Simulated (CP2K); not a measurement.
# Two attempts at C2H7NSSi (SMILES [H]/N=C(/C)S[SiH3])

Wanted: the energy of C2H7NSSi, GFN2-xTB.

The results are computed with CP2K 2026.2.

3 further runs of the same task are left out: 1 that didn't finish, 2 set aside as unsound or not needed.

### Step 1. Starting point

C2H7NSSi: 12 atoms, total charge 0, spin state singlet. As SMILES, `[H]/N=C(/C)S[SiH3]`. Geometry: a rough force-field guess. This is one conformer, not always the lowest.

Bond lengths: C1–C2 1.455 Å, C2–N3 1.306 Å, C2–S4 1.754 Å, S4–Si5 2.065 Å, C1–H6 1.094 Å, C1–H7 1.134 Å, C1–H8 1.125 Å, N3–H9 1.020 Å, Si5–H10 1.446 Å, Si5–H11 1.502 Å, Si5–H12 1.507 Å. Some angles: C1–C2–N3 122.8°, C1–C2–S4 117.6°, N3–C2–S4 119.5°, C2–S4–Si5 104.9°, C2–C1–H6 115.6°, C2–C1–H7 109.2°, C2–C1–H8 113.1°, C2–N3–H9 103.0°, S4–Si5–H10 110.2°, S4–Si5–H11 108.1°.

### Step 2. The input as first written

File job.inp:

```
&GLOBAL
  PROJECT job
  RUN_TYPE ENERGY
  PRINT_LEVEL MEDIUM
&END GLOBAL
&FORCE_EVAL
  METHOD Quickstep
  &DFT
    &QS
      METHOD XTB
      EPS_DEFAULT 1.0E-10
      &XTB
        GFN_TYPE TBLITE
        &TBLITE
          METHOD GFN2
        &END TBLITE
        CHECK_ATOMIC_CHARGES F
      &END XTB
    &END QS
    ! cluster boundary conditions
    &POISSON
      PERIODIC NONE
      POISSON_SOLVER ANALYTIC
    &END POISSON
    &SCF
      SCF_GUESS ATOMIC
      EPS_SCF 1.0E-07
      MAX_SCF 76
      ADDED_MOS 8
      &DIAGONALIZATION
        ALGORITHM STANDARD
      &END DIAGONALIZATION
      &MIXING
        METHOD DIRECT_P_MIXING
        ALPHA 0.4
      &END MIXING
      &SMEAR ON
        METHOD FERMI_DIRAC
        ELECTRONIC_TEMPERATURE [K] 300
      &END SMEAR
    &END SCF
    ! extra output
    &PRINT
      &MOMENTS
        PERIODIC F
        REFERENCE COM
        MAX_MOMENT 1
      &END MOMENTS
      &MO ON
        ENERGIES T
        OCCUPATION_NUMBERS T
        NDIGITS 6
        &EACH
          QS_SCF 0
        &END EACH
        ADD_LAST NUMERIC
      &END MO
      &HIRSHFELD OFF
      &END HIRSHFELD
    &END PRINT
  &END DFT
  &SUBSYS
    ! box in angstrom
    &CELL
      ABC 20.3 18.5 18.7
      PERIODIC NONE
    &END CELL
    &COORD
      C     -2.025408     2.280333    -0.220909
      C     -1.834168    -0.363961    -0.951477
      N     -2.521651    -1.190905    -3.172850
      S     -0.483203    -2.464392     1.227944
      Si     3.243715    -1.346052     1.519907
      H     -2.300364     2.632955     1.798452
      H     -3.755642     3.142804    -1.143284
      H     -0.400811     3.458766    -0.923320
      H     -2.123296    -3.074962    -3.075529
      H      4.508698    -1.643495    -0.883069
      H      3.287746     1.362304     2.369339
      H      4.549894    -2.897895     3.519048
    &END COORD
    &TOPOLOGY
      &CENTER_COORDINATES
      &END CENTER_COORDINATES
    &END TOPOLOGY
  &END SUBSYS
&END FORCE_EVAL
```

Run with:

```sh
$ OMP_NUM_THREADS=1 cp2k.psmp job.inp > job.out
```

Log:

```text
CP2K| version string:                                       CP2K version 2026.2
 CP2K| Input file name                                                   job.inp

[... 63 lines left out ...]
 xTB| tblite SCC mixer weight factor:                                  1.000E-02
[... 231 lines left out ...]
  Repulsive potential energy:                                   0.00001289428975
[... 2 lines left out ...]
  Non-self consistent dispersion energy:                        0.00006164900413
[... 4 lines left out ...]
  Total energy:                                                 2.04312835476920
[... 6 lines left out ...]
 *  \___/     SCF run NOT converged. To continue the calculation regardless,   *
 *    |             please set the keyword IGNORE_CONVERGENCE_FAILURE.         *
[... 5 lines left out ...]
 ===== Routine Calling Stack =====

            3 scf_env_do_scf
            2 qs_energies
            1 CP2K

Program received signal SIGABRT: Process abort signal.

Backtrace for this error:
#0  0x5710ad0cf957 in ???
#1  0x5710cd984cac in __pthread_kill_implementation
#2  0x5710cd92bfb7 in raise
#3  0x5710cd915d37 in abort
#4  0x5710ad7a2d83 in ???
#5  0x5710ad7a4297 in ???
#6  0x5710ae6799ab in ???
#7  0x5710ae683c7b in ???
#8  0x5710ae4f555b in ???
#9  0x5710ad17a0cf in ???
#10  0x5710ada5745f in ???
#11  0x5710ada59d0b in ???
#12  0x5710ad170db3 in ???
#13  0x5710ad16ef13 in ???
#14  0x5710cd916573 in __libc_start_call_main
#15  0x5710cd916657 in __libc_start_main_impl
#16  0x5710ad16f06f in ???
#17  0xffffffffffffffff in ???
```

Run time: 0.61 s. Hardware: 1 thread of Arm Neoverse N1, shared host; peak memory 0.14 GiB.

### Step 3. What went wrong

No converged result was reached.

The log says `\___/     SCF run NOT converged. To continue the calculation regardless,`. What is wrong: numbers in bohr are read as ångström, which stretches the molecule by 1.89. As the program read them, the closest atoms are 1.93 Å apart, against 1.02 Å in the sound input.

### Step 4. Second attempt

File job.inp:

```
&GLOBAL
 PROJECT_NAME job
 RUN_TYPE ENERGY
 PRINT_LEVEL MEDIUM
&END GLOBAL
&FORCE_EVAL
 METHOD Quickstep
 &DFT
  CHARGE 0
  MULTIPLICITY 1
  &QS
   METHOD XTB
   EPS_DEFAULT 1.0E-10
   &XTB
    GFN_TYPE TBLITE
    &TBLITE
     METHOD GFN2
    &END TBLITE
    CHECK_ATOMIC_CHARGES F
   &END XTB
  &END QS
  &POISSON
   PERIODIC NONE
   POISSON_SOLVER ANALYTIC
  &END POISSON
  &SCF
   SCF_GUESS ATOMIC
   EPS_SCF 1.0E-07
   MAX_SCF 150
   ADDED_MOS 8
   &DIAGONALIZATION
    ALGORITHM STANDARD
   &END DIAGONALIZATION
   &MIXING
    METHOD DIRECT_P_MIXING
    ALPHA 0.4
   &END MIXING
   &SMEAR ON
    METHOD FERMI_DIRAC
    ELECTRONIC_TEMPERATURE [K] 300
   &END SMEAR
  &END SCF
  &PRINT
   &MOMENTS
    PERIODIC F
    REFERENCE COM
    MAX_MOMENT 1
   &END MOMENTS
   &MO ON
    ENERGIES T
    OCCUPATION_NUMBERS T
    NDIGITS 6
    &EACH
     QS_SCF 0
    &END EACH
    ADD_LAST NUMERIC
   &END MO
   &HIRSHFELD OFF
   &END HIRSHFELD
  &END PRINT
 &END DFT
 &SUBSYS
  &CELL
   ABC [angstrom] 16.4 15.5 15.5
   PERIODIC NONE
  &END CELL
  &COORD
   UNIT bohr
   C     -2.0254085     2.2803325    -0.2209090
   C     -1.8341682    -0.3639613    -0.9514771
   N     -2.5216505    -1.1909054    -3.1728502
   S     -0.4832030    -2.4643918     1.2279440
   Si     3.2437149    -1.3460519     1.5199067
   H     -2.3003636     2.6329554     1.7984524
   H     -3.7556417     3.1428035    -1.1432843
   H     -0.4008109     3.4587657    -0.9233202
   H     -2.1232963    -3.0749623    -3.0755293
   H      4.5086976    -1.6434948    -0.8830690
   H      3.2877455     1.3623036     2.3693386
   H      4.5498936    -2.8978950     3.5190480
  &END COORD
  &TOPOLOGY
   &CENTER_COORDINATES
   &END CENTER_COORDINATES
  &END TOPOLOGY
 &END SUBSYS
&END FORCE_EVAL
```

Run with:

```sh
$ OMP_NUM_THREADS=1 cp2k.psmp job.inp > job.out
```

Log:

```text
CP2K| version string:                                       CP2K version 2026.2
[...]
 GLOBAL| Method name                                                        CP2K
[...]
 GLOBAL| Run type                                                         ENERGY
[...]
                             - Atoms:                                         12
[...]
                             - Spherical basis functions:                     37
[...]
 Number of electrons:                                                         30
[...]
  *** SCF run converged in    22 steps ***
[...]
  Fermi energy:                                                -0.30185738126555
[...]
 TB_DIPOLE| Moment [Debye]          1.64645550       1.45538364       0.60118148
 TB_DIPOLE| Derivative [a.u.]       0.00000000       0.00000000       0.00000000
[...]
 ENERGY| Total FORCE_EVAL ( QS ) energy [hartree]            -15.734520063121455
[...]
```

Wall time 0.51 s (1 thread of Arm Neoverse N1, shared host); peak memory 0.14 GiB.

### Step 5. Summary of results

At GFN2-xTB:

| quantity | value |
| --- | --- |
| total energy | -15.73452 Eh |
| dipole moment (from atomic charges alone) | 2.28 D |
| HOMO energy | -10.45 eV |
| LUMO energy | -7.32 eV |
| HOMO–LUMO gap | 3.13 eV |

The dipole comes from point charges on the atoms alone, without atomic dipoles, so it is partial.
